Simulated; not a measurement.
# Zr3C2: one candidate structure, part 2 of 2

Where does Zr3C2 go from the start given, anti-tetradymite type (R-3m, No. 166)?

DFT r2SCAN, scalar-relativistic, plane waves, PAW. Earlier steps stand in the parts before.

### 4 Full relaxation

input.yaml

```yaml
crystal:
  lattice:
    - [1.671904708, 0.9652746332, 8.1208771237]
    - [-1.671904708, 0.9652746332, 8.1208771237]
    - [0.0, -1.9305492665, 8.1208771237]
  atoms:
    - { symbol: Zr, position: [0.0, 0.0, 0.0] }
    - { symbol: Zr, position: [0.2265199806, 0.2265199806, 0.2265199806] }
    - { symbol: Zr, position: [0.7734800194, 0.7734800194, 0.7734800194] }
    - { symbol: C, position: [0.3912689256, 0.3912689256, 0.3912689256] }
    - { symbol: C, position: [0.6087310744, 0.6087310744, 0.6087310744] }
basis:
  ecutwfc: 500
kpoints:
  mp_grid: { grid: [12, 12, 12] }
hamiltonian:
  xc: r2scan
scf:
  occupations: { method: gaussian, width: 0.1 }
output:
  forces: true
  stress: true
  eigenvalues: true
relax:
  adjacent_minimum: "off"
  f_tol: 0.01
  max_steps: 80
  cell: { stress_tol: 0.05 }
```

The run is started by

```console
$ dft run input.yaml --threads 1 --pin off --max-ram 2560MiB --backend cpu --events-out ev --progress --plain --runs-dir out
```

Output:

```text
Warning: RAYON_NUM_THREADS=1 ignored (pool sized by the plan → 1); use --threads N
basis.fft_grid_basis auto: the FFT boxes are laid along the combinations [[1, 0, -1], [0, 1, -1], [0, 0, 1]] of the cell's own vectors, 3.344, 3.344 and 8.347 Å long. The dense box has 25×25×64 points. Along the cell's own vectors, as sized, it would have 64×64×64, 6.55 times as many. Of the 12 symmetry operations that the crystal satisfies within crystal.symmetry.tolerance (time reversal apart; of a slab, those that keep its plane) the dense box along the cell's own vectors carries 12, and the one as laid loses 8 of those. basis.fft_grid_basis: typed keeps the cell's own vectors: state it where this run's energies or levels are differenced outside the engine with another run's, or held beside a run that keeps those vectors.
Engine: dft, aarch64-unknown-linux-gnu
Pseudopotentials: kind: paw
Pseudopotential: Zr, paw, valence charge 12, recommended cutoff 500 eV (meta_gga), Zr.paw
Pseudopotential: C, paw, valence charge 4, recommended cutoff 500 eV (meta_gga), C.paw
Functional definition: r2SCAN
  parameter k0 = 0.174
  parameter k1 = 0.065
  parameter a1 = 4.9479
  exchange = r2scan_x(k0 = k0, k1 = k1, a1 = a1)
  correlation = r2scan_c
Crystal: 5 atoms, lattice volume = 78.635 Å³
Basis set: ecut = 500 eV, 1985 PW (Γ), FFT grids on a1−a3, a2−a3, a3, exchange–correlation on 100×100×256 points (64 copies of the dense FFT grid, shifted against one another)
Bands: 27, of which v1, the nominal top of the filled ones, is band 22 counted from 1 (21 counted from 0)
Symmetry: 12 space group operations
Space group: R-3m (ITA 166), of the structure as read, at distance tolerance 4.3e-5 Å
k-points: 189 of 1728
Non-local potential: Zr, projectors of the file, l = 0: 3, l = 1: 2, l = 2: 2, l = 3: 2
Non-local potential: C, projectors of the file, l = 0: 2, l = 1: 2, l = 2: 1
PAW form: soft (Blöchl's): semilocal exchange-correlation on the pseudo side does not see the compensation charge
PAW frozen core: Zr, regenerated for the run's functional (the file was generated under x = pbe(κ = 0.804, μ = 0.2195149727645171), c = pbe(β = 0.06672455060314922))
PAW frozen core: C, regenerated for the run's functional (the file was generated under x = pbe(κ = 0.804, μ = 0.2195149727645171), c = pbe(β = 0.06672455060314922))
PAW one-centre angular grid: Zr, 590 points (default); XC on 160 Gauss nodes
PAW one-centre angular grid: C, 302 points (default); XC on 239 of its mesh's 2573 points in the sphere
Initial density: superposition of atomic densities (neutral atoms: chi_scale 0, normalization atom), corrected by the library's trained network
Initial wavefunctions: pseudopotential atomic-orbital guess
Functional: x = r2scan, c = r2scan; τ floored in thin density (d = 2e-4 eV/Å³)
SCF iter   1: F=—  HF=-13092.576835 eV  |F-HF|=—  |Δ(HF+E_count)|=         —  Δρ=8.57e-3  dr2=6.40e-2  dr2_τ=2.49e-1  ethr=1.77e-3  ⟨swp⟩=4.2  Hψ=21356  notcnv=0
preconditioner: auto → Kerker (q_TF=auto, 2.477 Å⁻¹)  [metal: Δε(μ)=0.005 eV  Ē_g=6.470 eV  σ=0.100 eV  W_gap=0.03  n_scr=24 (ndim 8)  ℏωp=18.7 eV  f_vac=0.000  D(μ)=1.84/eV (n_scr^D=4)]
SCF iter   2: F=—  HF=-13092.685375 eV  |F-HF|=—  |Δ(HF+E_count)|=   1.09e-1  Δρ=5.43e-3  dr2=2.38e-2  dr2_τ=7.82e-4  ethr=1.45e-4  ⟨swp⟩=2.1  Hψ=11477  notcnv=0  defer=60
SCF iter   3: F=—  HF=-13092.685310 eV  |F-HF|=—  |Δ(HF+E_count)|=   6.51e-5  Δρ=1.64e-3  dr2=3.67e-3  dr2_τ=2.24e-4  ethr=5.40e-5  ⟨swp⟩=3.0  Hψ=9193  notcnv=0  defer=60
SCF iter   4: F=—  HF=-13092.684923 eV  |F-HF|=—  |Δ(HF+E_count)|=   3.87e-4  Δρ=8.10e-4  dr2=8.66e-4  dr2_τ=9.26e-5  ethr=8.33e-6  ⟨swp⟩=2.0  Hψ=6888  notcnv=0  defer=60
SCF iter   5: F=—  HF=-13092.684869 eV  |F-HF|=—  |Δ(HF+E_count)|=   5.46e-5  Δρ=3.46e-4  dr2=1.73e-4  dr2_τ=1.28e-6  ethr=1.97e-6  ⟨swp⟩=2.0  Hψ=6433  notcnv=0  defer=60
SCF iter   6: F=—  HF=-13092.684861 eV  |F-HF|=—  |Δ(HF+E_count)|=   7.84e-6  Δρ=8.09e-5  dr2=9.21e-6  dr2_τ=9.33e-8  ethr=3.94e-7  ⟨swp⟩=2.0  Hψ=6520  notcnv=0  defer=60
SCF iter   7: F=—  HF=-13092.684858 eV  |F-HF|=—  |Δ(HF+E_count)|=   2.76e-6  Δρ=1.53e-5  dr2=4.48e-7  dr2_τ=1.86e-8  ethr=2.09e-8  ⟨swp⟩=2.0  Hψ=6640  notcnv=0  defer=60
SCF iter   8: F=-13092.684858 eV  HF=-13092.684858 eV  |F-HF|=7.14e-9  |Δ(HF+E_count)|=   1.69e-8  Δρ=4.89e-6  dr2=2.73e-8  dr2_τ=1.34e-9  ethr=2.27e-10  ⟨swp⟩=6.2  Hψ=21258  notcnv=0
SCF 1 converged in 8 iterations: F = -13092.684858 eV  dr2 = 2.73e-8
relax step   1: F+E_penalty+E_count = -13092.68485824 eV  Δ(F+E_penalty+E_count) = +0.000e0 eV  max|allowed force component| = 5.977e-2 eV/Å  Δτ_max = 0.0000 Å  P = -0.320 GPa  Ω = 78.635 Å³  (8 SCF iters, dr2 threshold 1.00e-7 eV, accepted)
Crystal: 5 atoms, lattice volume = 79.708 Å³
Basis set: ecut = 500 eV, 2011 PW (Γ), FFT grids on a1−a3, a2−a3, a3, exchange–correlation on 100×100×256 points (64 copies of the dense FFT grid, shifted against one another)
Initial density: handed on by an earlier stage of this run
Initial wavefunctions: those handed on with the density
iter 1 solved again at ethr=4.58e-4 eV; its pass at ethr=3.10e-3 eV (dr2=2.01e-1 eV) is discarded
SCF iter   1: F=—  HF=-13092.496077 eV  |F-HF|=—  |Δ(HF+E_count)|=         —  Δρ=6.13e-3  dr2=1.98e-1  dr2_τ=3.83e-1  ethr=4.58e-4  ⟨swp⟩=1.0  Hψ=29442  notcnv=0
preconditioner: auto → Kerker (q_TF=auto, 2.471 Å⁻¹)  [metal: Δε(μ)=0.022 eV  Ē_g=6.466 eV  σ=0.100 eV  W_gap=0.12  n_scr=24 (ndim 8)  ℏωp=18.6 eV  f_vac=0.000  D(μ)=1.73/eV (n_scr^D=4)]
SCF iter   2: F=—  HF=-13092.665273 eV  |F-HF|=—  |Δ(HF+E_count)|=   1.69e-1  Δρ=2.98e-3  dr2=4.63e-2  dr2_τ=7.12e-4  ethr=4.51e-4  ⟨swp⟩=2.8  Hψ=9709  notcnv=0
SCF iter   3: F=—  HF=-13092.662308 eV  |F-HF|=—  |Δ(HF+E_count)|=   2.96e-3  Δρ=8.77e-4  dr2=4.79e-3  dr2_τ=4.35e-5  ethr=1.05e-4  ⟨swp⟩=1.4  Hψ=5231  notcnv=0
SCF iter   4: F=—  HF=-13092.661783 eV  |F-HF|=—  |Δ(HF+E_count)|=   5.25e-4  Δρ=3.46e-4  dr2=2.32e-4  dr2_τ=2.65e-5  ethr=1.09e-5  ⟨swp⟩=2.1  Hψ=6117  notcnv=0
SCF iter   5: F=—  HF=-13092.661770 eV  |F-HF|=—  |Δ(HF+E_count)|=   1.34e-5  Δρ=1.88e-4  dr2=5.83e-5  dr2_τ=6.52e-6  ethr=5.28e-7  ⟨swp⟩=2.0  Hψ=7070  notcnv=0
SCF iter   6: F=—  HF=-13092.661764 eV  |F-HF|=—  |Δ(HF+E_count)|=   6.09e-6  Δρ=4.14e-5  dr2=2.08e-6  dr2_τ=3.11e-7  ethr=1.33e-7  ⟨swp⟩=2.0  Hψ=6983  notcnv=0
SCF iter   7: F=-13092.661764 eV  HF=-13092.661764 eV  |F-HF|=2.12e-8  |Δ(HF+E_count)|=   4.91e-7  Δρ=1.11e-5  dr2=1.52e-7  dr2_τ=4.12e-9  ethr=1.14e-9  ⟨swp⟩=7.4  Hψ=23976  notcnv=0
SCF 2 converged in 7 iterations: F = -13092.661764 eV  dr2 = 1.52e-7
relax step   2: F+E_penalty+E_count = -13092.66176428 eV  Δ(F+E_penalty+E_count) = +2.309e-2 eV  max|allowed force component| = 2.859e-1 eV/Å  Δτ_max = 0.0538 Å  P = -0.430 GPa  Ω = 79.708 Å³  energy of the carried Pulay correction = -5.089e-4 eV  (7 SCF iters, dr2 threshold 5.00e-7 eV, rejected (line search))
Crystal: 5 atoms, lattice volume = 78.745 Å³
Basis set: ecut = 500 eV, 2003 PW (Γ), FFT grids on a1−a3, a2−a3, a3, exchange–correlation on 100×100×256 points (64 copies of the dense FFT grid, shifted against one another)
iter 1 solved again at ethr=2.60e-4 eV; its pass at ethr=3.10e-3 eV (dr2=1.14e-1 eV) is discarded
SCF iter   1: F=—  HF=-13092.543418 eV  |F-HF|=—  |Δ(HF+E_count)|=         —  Δρ=4.85e-3  dr2=1.18e-1  dr2_τ=2.93e-1  ethr=2.60e-4  ⟨swp⟩=1.0  Hψ=29149  notcnv=0
preconditioner: auto → Kerker (q_TF=auto, 2.476 Å⁻¹)  [metal: Δε(μ)=0.012 eV  Ē_g=6.358 eV  σ=0.100 eV  W_gap=0.07  n_scr=24 (ndim 8)  ℏωp=18.7 eV  f_vac=0.000  D(μ)=1.99/eV (n_scr^D=4)]
SCF iter   2: F=—  HF=-13092.688572 eV  |F-HF|=—  |Δ(HF+E_count)|=   1.45e-1  Δρ=2.86e-3  dr2=4.08e-2  dr2_τ=4.19e-4  ethr=2.60e-4  ⟨swp⟩=2.0  Hψ=9290  notcnv=0
SCF iter   3: F=—  HF=-13092.685049 eV  |F-HF|=—  |Δ(HF+E_count)|=   3.52e-3  Δρ=7.39e-4  dr2=8.25e-4  dr2_τ=9.55e-5  ethr=9.28e-5  ⟨swp⟩=1.9  Hψ=5663  notcnv=0
SCF iter   4: F=—  HF=-13092.685261 eV  |F-HF|=—  |Δ(HF+E_count)|=   2.12e-4  Δρ=2.99e-4  dr2=4.32e-4  dr2_τ=1.18e-5  ethr=1.87e-6  ⟨swp⟩=2.0  Hψ=6690  notcnv=0
SCF iter   5: F=—  HF=-13092.685217 eV  |F-HF|=—  |Δ(HF+E_count)|=   4.38e-5  Δρ=1.69e-4  dr2=2.13e-5  dr2_τ=3.36e-6  ethr=9.82e-7  ⟨swp⟩=2.1  Hψ=6384  notcnv=0
SCF iter   6: F=—  HF=-13092.685221 eV  |F-HF|=—  |Δ(HF+E_count)|=   3.83e-6  Δρ=3.72e-5  dr2=1.33e-6  dr2_τ=2.66e-7  ethr=4.83e-8  ⟨swp⟩=2.0  Hψ=6978  notcnv=0
SCF iter   7: F=—  HF=-13092.685221 eV  |F-HF|=—  |Δ(HF+E_count)|=   6.13e-9  Δρ=9.65e-6  dr2=8.57e-8  dr2_τ=3.66e-9  ethr=3.02e-9  ⟨swp⟩=2.0  Hψ=6965  notcnv=0
SCF iter   8: F=—  HF=-13092.685221 eV  |F-HF|=—  |Δ(HF+E_count)|=   2.98e-8  Δρ=3.32e-6  dr2=5.36e-9  dr2_τ=6.66e-10  ethr=1.95e-10  ⟨swp⟩=3.0  Hψ=9634  notcnv=0
SCF iter   9: F=—  HF=-13092.685221 eV  |F-HF|=—  |Δ(HF+E_count)|=   4.55e-9  Δρ=6.75e-7  dr2=3.02e-10  dr2_τ=3.06e-11  ethr=1.22e-11  ⟨swp⟩=2.8  Hψ=9486  notcnv=0
SCF iter  10: F=-13092.685221 eV  HF=-13092.685221 eV  |F-HF|=1.82e-12  |Δ(HF+E_count)|=  2.24e-10  Δρ=9.57e-8  dr2=8.16e-12  dr2_τ=2.31e-13  ethr=1.00e-12  ⟨swp⟩=5.6  Hψ=20016  notcnv=0
SCF 3 converged in 10 iterations: F = -13092.685221 eV  dr2 = 8.16e-12
relax step   3: F+E_penalty+E_count = -13092.68522117 eV  Δ(F+E_penalty+E_count) = -3.629e-4 eV  max|allowed force component| = 2.232e-2 eV/Å  Δτ_max = 0.0063 Å  P = -0.313 GPa  Ω = 78.745 Å³  energy of the carried Pulay correction = -5.237e-5 eV  (10 SCF iters, accepted)
[... 10 lines left out ...]
relax step   4: F+E_penalty+E_count = -13092.68513764 eV  Δ(F+E_penalty+E_count) = +8.353e-5 eV  max|allowed force component| = 5.696e-2 eV/Å  Δτ_max = 0.0020 Å  P = +0.448 GPa  Ω = 78.451 Å³  energy of the carried Pulay correction = +8.825e-5 eV  (6 SCF iters, dr2 threshold 3.91e-7 eV, rejected (line search))
[... 13 lines left out ...]
relax step   5: F+E_penalty+E_count = -13092.68543455 eV  Δ(F+E_penalty+E_count) = -2.134e-4 eV  max|allowed force component| = 7.795e-3 eV/Å  Δτ_max = 0.0010 Å  P = -0.023 GPa  Ω = 78.625 Å³  energy of the carried Pulay correction = +4.849e-6 eV  (9 SCF iters, accepted)
[... 9 lines left out ...]
relax step   6: F+E_penalty+E_count = -13092.68547850 eV  Δ(F+E_penalty+E_count) = -4.395e-5 eV  max|allowed force component| = 1.753e-4 eV/Å  Δτ_max = 0.0006 Å  P = -0.001 GPa  Ω = 78.607 Å³  energy of the carried Pulay correction = +1.353e-5 eV  (5 SCF iters, dr2 threshold 4.07e-8 eV, accepted)
Initial wavefunctions: pseudopotential atomic-orbital guess (no wavefunctions were taken with the density)
iter 1 solved again at ethr=2.25e-8 eV; its pass at ethr=3.10e-3 eV (dr2=9.88e-6 eV) is discarded
SCF iter   1: F=—  HF=-13092.685465 eV  |F-HF|=—  |Δ(HF+E_count)|=         —  Δρ=1.07e-5  dr2=1.20e-8  dr2_τ=2.85e-8  ethr=2.25e-8  ⟨swp⟩=3.4  Hψ=36263  notcnv=0
preconditioner: auto → Kerker (q_TF=auto, 2.477 Å⁻¹)  [metal: Δε(μ)=0.006 eV  Ē_g=6.413 eV  σ=0.100 eV  W_gap=0.03  n_scr=24 (ndim 8)  ℏωp=18.7 eV  f_vac=0.000  D(μ)=1.84/eV (n_scr^D=4)]
SCF iter   2: F=—  HF=-13092.685465 eV  |F-HF|=—  |Δ(HF+E_count)|=   3.44e-7  Δρ=5.43e-6  dr2=2.96e-9  dr2_τ=5.82e-9  ethr=2.73e-11  ⟨swp⟩=2.1  Hψ=9301  notcnv=0
SCF iter   3: F=—  HF=-13092.685465 eV  |F-HF|=—  |Δ(HF+E_count)|=   1.04e-7  Δρ=8.54e-7  dr2=4.73e-10  dr2_τ=1.12e-10  ethr=6.72e-12  ⟨swp⟩=2.1  Hψ=7152  notcnv=0
SCF iter   4: F=—  HF=-13092.685465 eV  |F-HF|=—  |Δ(HF+E_count)|=   1.12e-9  Δρ=2.44e-7  dr2=7.86e-11  dr2_τ=9.29e-12  ethr=1.08e-12  ⟨swp⟩=2.6  Hψ=8097  notcnv=0
SCF iter   5: F=-13092.685465 eV  HF=-13092.685465 eV  |F-HF|=7.28e-12  |Δ(HF+E_count)|=  1.24e-10  Δρ=5.69e-8  dr2=3.33e-12  dr2_τ=6.96e-13  ethr=1.00e-12  ⟨swp⟩=4.4  Hψ=16807  notcnv=0
SCF 7 converged in 5 iterations: F = -13092.685465 eV  dr2 = 3.33e-12
relax step   7: F+E_penalty+E_count = -13092.68546527 eV  Δ(F+E_penalty+E_count) = +1.323e-5 eV  max|allowed force component| = 2.244e-4 eV/Å  Δτ_max = 0.0000 Å  P = -0.002 GPa  Ω = 78.607 Å³  stress off target by 2.00e-3 GPa  SCF on the basis re-selected at this cell (its energy is not comparable with the rows above)  (5 SCF iters)
basis re-selected at this cell: Δ(F+E_penalty+E_count) = +1.323e-5 eV, ΔP = -0.000 GPa vs the last step (what re-selecting the basis moved, of the pressure what is left beyond the Pulay correction that the steps carried, after the strain that the cell walked since its last selection, with what the two solves' SCF thresholds leave and, on support functions, any second-order correction that the steps lacked; it is no measure of the basis error at this ecutwfc). This SCF's stress stands 2.00e-3 GPa from its target on what of the cell is left free (relax.cell.stress_tol is 5.00e-2 GPa) and its largest allowed force component is 2.24e-4 eV/Å (relax.f_tol is 1.00e-2 eV/Å): within both
SCF converged after 5 iterations
Free energy (F): -13092.685465 eV
Harris-Foulkes:  -13092.685465 eV  (|F-HF|=7.28e-12)
Internal energy: -13092.676265 eV  (E = F + TS)
E sigma→0 (E₀):  -13092.680865 eV
Entropy (-TS):   -0.009200 eV (-1.840 meV/atom)
Fermi energy:    13.948978 eV
--- Per-component energies (eV) ---
  E_band       = -263.772357
  E_kinetic    = 1175.658713
  E_local      = -2123.557886  (includes V_loc(G=0)·N_el)
  E_nonlocal   = 286.517301
  E_hartree    = 686.468587
  E_xc         = -564.303428
  E_vxc        = -766.526183  (∫ρ·V_xc dr)
  E_paw        = -9112.039778  (= ΣΔE_a)
  E_vpaw       = -252.588909  (= ΣTr[D̂ρ^β])
  E_aug_tail   = 0.000037  (compensation charges beyond the density's cutoff)
  E_vtau       = 43.787367  (kinetic-family band-sum trace: ∫τ·v_τ [+ j·A + Jᵃ·Aᵃ] dr)
  E_ewald      = -3440.876038
  E_core_change = -0.543772  (= ΣΔE_core)
  E_smearing   = -0.009200  (= −TS)
  E_closure    = 0.000000  (closes the sum)
  Σ components = -13092.685465   (vs F -13092.685465, Δ=0.00e0)
--- Forces (eV/Å), atoms counted from 1 ---
  atom   1  Zr    -0.00000000     0.00000000     0.00000000
  atom   2  Zr     0.00000000    -0.00000000     0.00022436
  atom   3  Zr     0.00000000     0.00000000    -0.00022436
  atom   4  C      0.00000000     0.00000000    -0.00015836
  atom   5  C      0.00000000    -0.00000000     0.00015836
  max |Σ_I F_I| component: 8.22e-33 eV/Å
--- Stress (GPa, compression-positive) ---
       -0.001999       0.000000       0.000000
        0.000000      -0.001999      -0.000000
        0.000000      -0.000000      -0.000913
  P = ⅓ Tr σ = -0.0016 GPa (-0.016 kbar)
--- Band table (eV; the first three rows and the last of 189) ---
  k-point 0: bands = ["-36.2280", "-36.1881", "-36.0420", "-13.9354", "-13.7881", "-13.2905", "-13.2905", "-13.2777", "-13.2777", "-13.1794", "-13.1362", "-13.1362", "2.2765", "3.6774", "8.4812", "10.8941", "10.8941", "10.9841", "12.1647", "12.1647", "12.1706", "15.1738", "15.2609", "15.2609", "16.4679", "16.4679", "16.4709"]
  k-point 1: bands = ["-36.2223", "-36.1841", "-36.0384", "-13.9263", "-13.7805", "-13.3324", "-13.3178", "-13.3023", "-13.2883", "-13.1836", "-13.1723", "-13.1415", "2.3870", "3.6755", "8.6562", "10.5781", "10.9590", "11.2931", "11.5256", "12.1360", "12.5591", "14.8191", "15.2825", "15.3717", "15.6858", "16.1290", "16.7557"]
  k-point 2: bands = ["-36.2069", "-36.1734", "-36.0286", "-13.9041", "-13.7649", "-13.4379", "-13.4301", "-13.3339", "-13.3175", "-13.2656", "-13.1936", "-13.1566", "2.6854", "3.6550", "9.1315", "10.3853", "10.7191", "11.1119", "11.5622", "12.0521", "12.6810", "14.0037", "14.8563", "15.6688", "15.7759", "16.2670", "16.8840"]
  k-point 188: bands = ["-36.2129", "-36.2055", "-36.0396", "-14.0557", "-13.5645", "-13.3000", "-13.3000", "-13.2838", "-13.2663", "-13.2663", "-13.1379", "-13.1379", "2.3747", "3.5317", "8.7213", "10.4103", "10.9431", "10.9431", "12.0666", "12.0666", "12.8544", "14.7286", "15.0511", "15.0511", "16.8547", "16.8547", "16.9761"]
--- Relaxed structure (6 steps of the walk, 4 accepted, 1 SCFs on fresh bases) ---
  F+E_penalty+E_count = -13092.68546527 eV   max|allowed force component| = 2.244e-4 eV/Å   (the final SCF, on the basis selected at the relaxed cell)
  cell:  # Å, volume = 78.6068 Å³
    - [1.6701624249439044, 0.9642687256150665, 8.134897293193912]
    - [-1.6701624249439044, 0.9642687256150665, 8.134897293193912]
    - [8.697258875790615e-35, -1.9285374512802183, 8.134897293187974]
  atoms:
    - { symbol: Zr, position: [8.90053423200934e-21, 8.90053423200934e-21, 8.900534231615379e-21] }
    - { symbol: Zr, position: [0.22675768422982592, 0.22675768422982592, 0.22675768422982592] }
    - { symbol: Zr, position: [0.773242315770174, 0.773242315770174, 0.773242315770174] }
    - { symbol: C, position: [0.3911889948534084, 0.3911889948534084, 0.39118899485340836] }
    - { symbol: C, position: [0.6088110051465916, 0.6088110051465916, 0.6088110051465915] }
```

Wall time 5.2 min (1 thread of Arm Neoverse V2, shared host); peak memory 0.84 GiB.

The steps of the relaxation:

```
step  energy from step 1 (eV/cell)  largest force component (eV/Å)  pressure (GPa)  volume (Å³)
   1                        0.0000                          0.0598           -0.32        78.64
   2                        0.0231                          0.2859           -0.43        79.71
   3                       -0.0004                          0.0223           -0.31        78.74
   4                       -0.0003                          0.0570            0.45        78.45
   5                       -0.0006                          0.0078           -0.02        78.62
   6                       -0.0006                          0.0002            0.00        78.61
   7                       -0.0006                          0.0002            0.00        78.61
```

Step 1 is the start. Step 7 repeats the geometry before it on a plane-wave basis chosen anew for that cell, so its energy need not be comparable with the rows above. Steps 2, 4 were tried and not accepted.

Lengths and angles in the start's conventional setting:

|  | before | after | change |
| --- | --- | --- | --- |
| a (Å) | 3.344 | 3.340 | -0.1 % |
| b (Å) | 3.344 | 3.340 | -0.1 % |
| c (Å) | 24.363 | 24.405 | +0.2 % |
| volume (Å³/atom) | 15.73 | 15.72 | 0.0 % |
| shortest distance (Å) | 2.268 | 2.266 | -0.1 % |
| space group (0.01 Å) | R-3m | R-3m | same |

The run keeps the 12 symmetry operations of the start, so it could not have lowered the symmetry.

### 5 Results

The summary covers parts 1 to 2. Changes of volume or cell count from the first structure of part 1.

Formation energies count from the elements, computed with the same settings in runs not shown here.

```
                          quantity                                                                        value
               cell (conventional)  a = 3.340 Å, b = 3.340 Å, c = 24.405 Å, α = 90.00°, β = 90.00°, γ = 120.00°
                       space group                                                               R-3m (No. 166)
                            volume                                                                15.72 Å³/atom
                   gap on the mesh                                                                 none (metal)
formation energy from the elements                                                               -0.855 eV/atom
```

In words: The space group stayed R-3m, and from the first guess the volume went from 12.96 to 15.72 Å³/atom. With -0.85 eV/atom it lies under the elements, which doesn't yet make it stable against other compounds of them.
